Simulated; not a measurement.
# Sr2C: the cost of one run

Program: an electronic-structure code. Level of theory: DFT PBEsol, scalar-relativistic, plane waves, PAW. These are calculated values, not measurements.

1 further run of the same task is left out (set aside as unsound or not needed).

## (1) The system as given

Symmetry: Fm-3m, No. 225, cubic system. The conventional cell has a = 4.330 Å, b = 4.330 Å, c = 4.330 Å, α = 90.00°, β = 90.00°, γ = 90.00°. Around Be (site symmetry -43m) lie 4 C at 1.87 Å. C (site symmetry m-3m) is surrounded by 8 Be at 1.87 Å.

As a file:

```xyz
3
Lattice="0.0000 2.1650 2.1650 2.1650 0.0000 2.1650 2.1650 2.1650 0.0000" Properties=species:S:1:pos:R:3 pbc="T T T"
Be    1.0825    1.0825    1.0825
Be    3.2475    3.2475    3.2475
C     0.0000    0.0000    0.0000
```

The structure comes from the Crystallography Open Database.

## (2) One element swapped, cell strained: Be → Sr, first probe

Against the listed cell: Sr takes all sites of Be, and lengths are scaled by 1.443 as a first guess of the size; strain xx, yy, zz, yz, xz, xy = -0.9, -0.9, -0.9, +0.0, +0.0, +0.0 %.

Input file input.yaml:

```yaml
crystal:
  lattice:
    - [0.0, 3.0952117027, 3.0952117027]
    - [3.0952117027, 0.0, 3.0952117027]
    - [3.0952117027, 3.0952117027, 0.0]
  atoms:
    - { symbol: Sr, position: [0.25, 0.25, 0.25] }
    - { symbol: Sr, position: [0.75, 0.75, 0.75] }
    - { symbol: C, position: [0.0, 0.0, 0.0] }
basis:
  ecutwfc: 420
kpoints:
  mp_grid: { grid: [6, 6, 6] }
hamiltonian:
  xc: pbesol
scf:
  occupations: { method: gaussian, width: 0.1 }
output:
  forces: true
  stress: true
  eigenvalues: true
```

On the command line:

```
> dft run input.yaml --threads 1 --pin off --max-ram 1331MiB --backend cpu --events-out ev --progress --plain --runs-dir out
```

What time and memory should one allow on 1 thread of an x86-64 CPU, shared host?

About 2.2 s, with a peak of 0.31 GiB.
